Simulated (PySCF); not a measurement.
**CH7FN2Si (SMILES CN[SiH](N)F): levels of theory compared**

Aim: a comparison of 3 runs (MP2/ANO-RCC-MB, MP2/ANO-RCC-VDZ, MP2/ANO-RCC-VDZP) of CH7FN2Si. Input form: a Python script.

The results are computed with PySCF 2.14.0.

### 1 The system as given

The species is CH7FN2Si (12 atoms), meant as a singlet with charge 0. As SMILES, `CN[SiH](N)F`. The shape is that of a PBE0-D4/def2-TZVP optimisation. This is one conformer, not always the lowest.

Bond lengths: C1–N2 1.447 Å, N2–Si3 1.692 Å, Si3–N4 1.700 Å, Si3–F5 1.605 Å, C1–H6 1.094 Å, C1–H7 1.092 Å, C1–H8 1.096 Å, N2–H9 1.008 Å, Si3–H10 1.483 Å, N4–H11 1.006 Å, N4–H12 1.005 Å. Some angles: C1–N2–Si3 125.9°, N2–Si3–N4 108.0°, N2–Si3–F5 116.4°, N4–Si3–F5 103.5°, C1–N2–H9 114.3°, Si3–N2–H9 118.0°, N2–C1–H6 111.4°, N2–C1–H7 109.5°, N2–C1–H8 112.9°, N2–Si3–H10 106.1°.

### 2 The energy at MP2/ANO-RCC-MB (sfX2C) (run 1)

File mol.xyz:

```xyz
12

C     -1.430400     1.177200     0.532100
N     -0.091000     0.691400     0.282100
Si     0.310200    -0.719100    -0.562400
N      1.879200    -1.180900    -0.098300
F      0.415400    -0.589200    -2.158800
H     -1.539700     1.534700     1.560600
H     -2.144700     0.362300     0.394500
H     -1.722800     1.987900    -0.144800
H      0.632600     1.378300     0.426400
H     -0.815000    -1.661300    -0.348100
H      2.459600    -1.721600    -0.717100
H      2.123500    -1.315000     0.867800
```

File input.py:

```python
# CN[SiH](N)F
from pyscf import gto, mp

mol = gto.Mole()
mol.atom = 'mol.xyz'
mol.basis = 'ano-rcc-mb'
mol.charge = 0
mol.verbose = 4
mol.max_memory = 1860
mol.spin = 0
mol.build()

mf = mol.RHF()
mf = mf.x2c()
mf.conv_tol = 1e-10
mf.kernel()
if not mf.converged:
    mf = mf.newton().run(mf.mo_coeff, mf.mo_occ)

pt = mp.MP2(mf, frozen=9).run()
e_tot = pt.e_tot
print(f'total energy: {e_tot:.8f} hartree')
```

Started as:

```
$ OMP_NUM_THREADS=1 python input.py
```

The program printed:

```text
PySCF version 2.14.0

[... 70 lines left out ...]
converged SCF energy = -539.740723970134
[... 1 line left out ...]
******** <class 'pyscf.mp.mp2.RMP2'> ********
nocc = 16, nmo = 27
frozen orbitals 9
E(RMP2) = -539.939174853707  E_corr = -0.198450883573182
E(SCS-RMP2) = -539.951331389603  E_corr = -0.210607419468881
E_corr(same-spin) = -0.031769585560312
E_corr(oppo-spin) = -0.16668129801287
total energy: -539.93917485 hartree
```

It took 17 s on 1 thread of Intel Xeon at 2.50GHz (Skylake/Cascade Lake), shared host; peak memory 0.16 GiB.

### 3 The energy at MP2/ANO-RCC-VDZ (sfX2C) (run 2)

File job.py:

```python
from pyscf import gto, scf, mp

mol = gto.Mole()
mol.atom = '''
C       -1.430400       1.177200       0.532100
N       -0.091000       0.691400       0.282100
Si       0.310200      -0.719100      -0.562400
N        1.879200      -1.180900      -0.098300
F        0.415400      -0.589200      -2.158800
H       -1.539700       1.534700       1.560600
H       -2.144700       0.362300       0.394500
H       -1.722800       1.987900      -0.144800
H        0.632600       1.378300       0.426400
H       -0.815000      -1.661300      -0.348100
H        2.459600      -1.721600      -0.717100
H        2.123500      -1.315000       0.867800
'''
mol.charge = 0
mol.basis = 'ano-rcc-vdz'
mol.max_memory = 1860
mol.verbose = 3
mol.build()

calc0 = scf.RHF(mol)
calc0 = calc0.x2c()
calc0.conv_tol = 1e-10
calc0.kernel()
if not calc0.converged:
    calc0 = calc0.newton().run(calc0.mo_coeff, calc0.mo_occ)

pt = mp.MP2(calc0, frozen=9).run()
energy = pt.e_tot
print('Final energy', energy)
```

Started as:

```
$ OMP_NUM_THREADS=1 python job.py
```

The program printed:

```text
converged SCF energy = -540.026120026777
E(RMP2) = -540.505986125905  E_corr = -0.479866099128776
E(SCS-RMP2) = -540.501420136098  E_corr = -0.475300109321783
Final energy -540.5059861259053
```

It took 19 s on 1 thread of Intel Xeon at 2.50GHz (Skylake/Cascade Lake), shared host; peak memory 0.17 GiB.

### 4 The energy at MP2/ANO-RCC-VDZP (sfX2C) (run 3)

File input.py:

```python
# CN[SiH](N)F
from pyscf import gto, scf, mp

molecule = gto.M(
    atom=[
    ('C', (-1.430400, 1.177200, 0.532100)),
    ('N', (-0.091000, 0.691400, 0.282100)),
    ('Si', (0.310200, -0.719100, -0.562400)),
    ('N', (1.879200, -1.180900, -0.098300)),
    ('F', (0.415400, -0.589200, -2.158800)),
    ('H', (-1.539700, 1.534700, 1.560600)),
    ('H', (-2.144700, 0.362300, 0.394500)),
    ('H', (-1.722800, 1.987900, -0.144800)),
    ('H', (0.632600, 1.378300, 0.426400)),
    ('H', (-0.815000, -1.661300, -0.348100)),
    ('H', (2.459600, -1.721600, -0.717100)),
    ('H', (2.123500, -1.315000, 0.867800)),
],
    max_memory=1860,
    charge=0,
    basis='ano-rcc-vdzp',
    verbose=3,
)

mf = scf.RHF(molecule)
mf = mf.x2c()
mf.conv_tol = 1e-10
mf.kernel()
if not mf.converged:
    mf = mf.newton().run(mf.mo_coeff, mf.mo_occ)

pt = mp.MP2(mf, frozen=9).run()
energy = pt.e_tot
print(f'total energy: {energy:.8f} hartree')
```

Started as:

```
$ OMP_NUM_THREADS=1 python input.py
```

The program printed:

```text
converged SCF energy = -540.204204255928
E(RMP2) = -541.001902648262  E_corr = -0.797698392333914
E(SCS-RMP2) = -540.986029851451  E_corr = -0.7818255955234
total energy: -541.00190265 hartree
```

It took 1.9 min on 1 thread of Intel Xeon at 2.50GHz (Skylake/Cascade Lake), shared host; peak memory 0.37 GiB.

### 5 The series

```
run                     level  energy (Eh)  dipole moment (D) of the reference  HOMO energy (eV)  LUMO energy (eV)  wall time
  1    MP2/ANO-RCC-MB (sfX2C)  -539.939175                                2.36            -11.18              8.08       17 s
  2   MP2/ANO-RCC-VDZ (sfX2C)  -540.505986                                2.89            -10.78              2.37       19 s
  3  MP2/ANO-RCC-VDZP (sfX2C)  -541.001903                                2.46            -10.64              2.26    1.9 min
```

### 6 What came out

| quantity | value |
| --- | --- |
| run 3: total energy | -541.00190 Eh |
| run 3: dipole moment (Hartree–Fock density) | 2.46 D |
| run 3: HOMO energy (Hartree–Fock orbitals) | -10.64 eV |
| run 3: LUMO energy (Hartree–Fock orbitals) | 2.26 eV |
| run 3: HOMO–LUMO gap (Hartree–Fock orbitals) | 12.90 eV |
| run 3: correlation energy (9 core orbitals frozen) | -797.7 mEh |

What this shows: In run 1 the basis is minimal, so the values are rough. All runs together took 2.5 min, the longest 1.9 min.
